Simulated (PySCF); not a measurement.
**C5H10O2 (4-methyl-1,3-dioxane) at 6 levels**

Wanted: a comparison of 6 runs (HF/STO-3G, HF/3-21G, B2PLYP/6-31G*, CAM-B3LYP/6-31G*, M06-2X/6-31G*, SCS-MP2/6-31G*) of C5H10O2 (4-methyl-1,3-dioxane). Input form: a Python script.

The calculation is run with PySCF 2.14.0.

4 further runs of the same task are left out: 4 set aside as unsound or not needed.

**1. Starting point**

The species is C5H10O2 (17 atoms), meant as a singlet with charge 0. SMILES: `CC1CCOCO1`. The coordinates come from a GFN2-xTB relaxation. This is a higher conformer, about 13 kJ/mol above the lowest found by a separate search.

Some bond lengths: C1–C2 1.531 Å, C2–C3 1.537 Å, C3–C4 1.529 Å, C4–O5 1.415 Å, O5–C6 1.395 Å, C2–O7 1.426 Å, C6–O7 1.395 Å, C1–H8 1.087 Å, C1–H9 1.087 Å, C1–H10 1.087 Å, C2–H11 1.096 Å, C3–H12 1.091 Å, C3–H13 1.089 Å, C4–H14 1.101 Å, C4–H15 1.091 Å, C6–H16 1.109 Å. Some angles: C1–C2–C3 112.6°, C1–C2–O7 112.6°, C3–C2–O7 110.0°, C2–C3–C4 109.7°, C3–C4–O5 110.5°, C4–O5–C6 110.9°, O5–C6–O7 113.7°, C2–O7–C6 113.9°, C1–C2–H11 108.3°, C3–C2–H11 109.5°.

**2. The energy at HF/STO-3G (run 1)**

File calc.py:

```python
from pyscf import gto

system = gto.M(
    atom=[
    ('C', (0.198750, -1.633290, -0.740370)),
    ('C', (0.893670, -0.297520, -0.461010)),
    ('C', (0.070040, 0.908910, -0.939630)),
    ('C', (-1.052180, 1.195600, 0.059000)),
    ('O', (-0.530920, 1.315580, 1.368710)),
    ('C', (0.154970, 0.158470, 1.738270)),
    ('O', (1.239410, -0.136880, 0.912740)),
    ('H', (0.767890, -2.439240, -0.283690)),
    ('H', (-0.813180, -1.655470, -0.344850)),
    ('H', (0.153660, -1.798450, -1.813400)),
    ('H', (1.865220, -0.302570, -0.969190)),
    ('H', (0.722350, 1.782530, -0.983860)),
    ('H', (-0.340390, 0.718930, -1.930580)),
    ('H', (-1.806890, 0.394050, 0.034430)),
    ('H', (-1.541100, 2.146660, -0.158670)),
    ('H', (-0.550030, -0.697060, 1.779040)),
    ('H', (0.568710, 0.339730, 2.733080)),
],
    charge=0,
    basis='sto-3g',
    verbose=3,
    max_memory=1860,
    spin=0,
)

myscf = system.RHF()
myscf.conv_tol = 1e-10
myscf.kernel()
if not myscf.converged:
    myscf = myscf.newton().run(myscf.mo_coeff, myscf.mo_occ)

energy = myscf.e_tot
print('Final energy', energy)
```

Run with:

```bash
$ OMP_NUM_THREADS=1 python calc.py
```

The log of the run:

```text
converged SCF energy = -340.56939331724
Final energy -340.5693933172401
```

Run time: 1 s. Hardware: 1 thread of Arm Neoverse V2, shared host; peak memory 0.12 GiB.

**3. A single-point energy at HF/3-21G (run 2)**

File calc.py:

```python
# 4-methyl-1,3-dioxane
from pyscf import gto

mol = gto.Mole()
mol.atom = '''
C    0.198750  -1.633290  -0.740370
C    0.893670  -0.297520  -0.461010
C    0.070040   0.908910  -0.939630
C   -1.052180   1.195600   0.059000
O   -0.530920   1.315580   1.368710
C    0.154970   0.158470   1.738270
O    1.239410  -0.136880   0.912740
H    0.767890  -2.439240  -0.283690
H   -0.813180  -1.655470  -0.344850
H    0.153660  -1.798450  -1.813400
H    1.865220  -0.302570  -0.969190
H    0.722350   1.782530  -0.983860
H   -0.340390   0.718930  -1.930580
H   -1.806890   0.394050   0.034430
H   -1.541100   2.146660  -0.158670
H   -0.550030  -0.697060   1.779040
H    0.568710   0.339730   2.733080
'''
mol.max_memory = 1860
mol.charge = 0
mol.basis = '3-21g'
mol.verbose = 3
mol.build()

myscf = mol.RHF()
myscf.conv_tol = 1e-10
myscf.kernel()
if not myscf.converged:
    myscf = myscf.newton().run(myscf.mo_coeff, myscf.mo_occ)

energy = myscf.e_tot
print('E(%s) = %.9f' % ('HF', energy))
```

Run with:

```bash
$ OMP_NUM_THREADS=1 python calc.py
```

The log of the run:

```text
converged SCF energy = -342.958329724905
E(HF) = -342.958329725
```

Run time: 1.3 s. Hardware: 1 thread of Arm Neoverse V2, shared host; peak memory 0.16 GiB.

Runs 3 to 4 aren't shown in full; the table further down has their settings and results.

**4. The energy at M06-2X/6-31G(d) (spherical functions) (run 5)**

File job.py:

```python
from pyscf import gto, dft

mol = gto.M(
    atom='''
C        0.198750      -1.633290      -0.740370
C        0.893670      -0.297520      -0.461010
C        0.070040       0.908910      -0.939630
C       -1.052180       1.195600       0.059000
O       -0.530920       1.315580       1.368710
C        0.154970       0.158470       1.738270
O        1.239410      -0.136880       0.912740
H        0.767890      -2.439240      -0.283690
H       -0.813180      -1.655470      -0.344850
H        0.153660      -1.798450      -1.813400
H        1.865220      -0.302570      -0.969190
H        0.722350       1.782530      -0.983860
H       -0.340390       0.718930      -1.930580
H       -1.806890       0.394050       0.034430
H       -1.541100       2.146660      -0.158670
H       -0.550030      -0.697060       1.779040
H        0.568710       0.339730       2.733080
''',
    spin=0,
    verbose=3,
    max_memory=1860,
    basis='6-31g*',
)

mf = dft.RKS(mol)
mf.xc = 'm06-2x'
mf.grids.level = 5
mf.conv_tol = 1e-10
mf.kernel()
if not mf.converged:
    mf = mf.newton().run(mf.mo_coeff, mf.mo_occ)

e_tot = mf.e_tot
print('E(%s) = %.9f' % ('M06-2X', e_tot))
```

Run with:

```bash
$ OMP_NUM_THREADS=1 python job.py
```

The log of the run:

```text
converged SCF energy = -346.823342442855
E(M06-2X) = -346.823342443
```

Wall time 1.9 min (1 thread of Arm Neoverse V2, shared host); peak memory 0.73 GiB.

**5. A single-point energy at SCS-MP2/6-31G(d) (spherical functions) (run 6)**

File calc.py:

```python
from pyscf import gto, scf, mp

mol = gto.Mole()
mol.atom = [
    ('C', (0.198750, -1.633290, -0.740370)),
    ('C', (0.893670, -0.297520, -0.461010)),
    ('C', (0.070040, 0.908910, -0.939630)),
    ('C', (-1.052180, 1.195600, 0.059000)),
    ('O', (-0.530920, 1.315580, 1.368710)),
    ('C', (0.154970, 0.158470, 1.738270)),
    ('O', (1.239410, -0.136880, 0.912740)),
    ('H', (0.767890, -2.439240, -0.283690)),
    ('H', (-0.813180, -1.655470, -0.344850)),
    ('H', (0.153660, -1.798450, -1.813400)),
    ('H', (1.865220, -0.302570, -0.969190)),
    ('H', (0.722350, 1.782530, -0.983860)),
    ('H', (-0.340390, 0.718930, -1.930580)),
    ('H', (-1.806890, 0.394050, 0.034430)),
    ('H', (-1.541100, 2.146660, -0.158670)),
    ('H', (-0.550030, -0.697060, 1.779040)),
    ('H', (0.568710, 0.339730, 2.733080)),
]
mol.verbose = 4
mol.basis = '6-31g*'
mol.max_memory = 1860
mol.build()

calc0 = scf.RHF(mol)
calc0.conv_tol = 1e-10
calc0.kernel()
if not calc0.converged:
    calc0 = calc0.newton().run(calc0.mo_coeff, calc0.mo_occ)

pt = mp.MP2(calc0, frozen=7).run()
energy = calc0.e_tot + 1.2 * pt.e_corr_os + pt.e_corr_ss / 3
print(f'total energy: {energy:.8f} hartree')
```

Run with:

```bash
$ OMP_NUM_THREADS=1 python calc.py
```

The log of the run:

```text
PySCF version 2.14.0

[... 73 lines left out ...]
converged SCF energy = -344.865799023155
[... 1 line left out ...]
******** <class 'pyscf.mp.mp2.RMP2'> ********
nocc = 21, nmo = 111
frozen orbitals 7
E(RMP2) = -345.857451515764  E_corr = -0.991652492608856
E(SCS-RMP2) = -345.836346687561  E_corr = -0.970547664405498
E_corr(same-spin) = -0.253194607759765
E_corr(oppo-spin) = -0.738457884849091
total energy: -345.83634669 hartree
```

Wall time 5.4 s (1 thread of Arm Neoverse V2, shared host); peak memory 0.43 GiB.

**6. All runs side by side**

```tsv
run	level	frozen core orbitals	integration grid	energy (Eh)	dipole moment (D) of the reference	HOMO energy (eV)	LUMO energy (eV)	wall time
1	HF/STO-3G	–	–	-340.569393	1.97	-8.85	14.37	1 s
2	HF/3-21G	–	–	-342.958330	2.65	-11.05	6.61	1.3 s
3	B2PLYP/6-31G* (spherical functions)	7	5	-346.589433	2.17	-8.80	3.74	56 s
4	CAM-B3LYP/6-31G* (spherical functions)	–	5	-346.809681	2.08	-8.69	3.54	91 s
5	M06-2X/6-31G* (spherical functions)	–	5	-346.823342	2.08	-8.85	3.28	1.9 min
6	SCS-MP2/6-31G* (spherical functions)	7	–	-345.836347	2.35	-11.31	5.99	5.4 s
```

**7. Summary of results**

| quantity | value |
| --- | --- |
| run 6: total energy | -345.83635 Eh |
| run 6: dipole moment (Hartree–Fock density) | 2.35 D |
| run 6: HOMO energy (Hartree–Fock orbitals) | -11.31 eV |
| run 6: LUMO energy (Hartree–Fock orbitals) | 5.99 eV |
| run 6: HOMO–LUMO gap (Hartree–Fock orbitals) | 17.30 eV |
| run 6: correlation energy (7 core orbitals frozen) | -970.5 mEh |

What this shows: Over runs 1, 2, 3, 4, 5 the dipole moment (its size) runs from 1.97 D (HF/STO-3G) to 2.65 D (HF/3-21G). Over runs 1, 2, 3, 4, 5 the HOMO–LUMO gap runs from 12.13 eV (M06-2X/6-31G*) to 23.22 eV (HF/STO-3G). The two ends differ in method and basis. Totals of different functionals can't be ranked against each other. In run 1 the basis is minimal, so the values are rough. All runs together took 4.5 min, the longest 1.9 min.
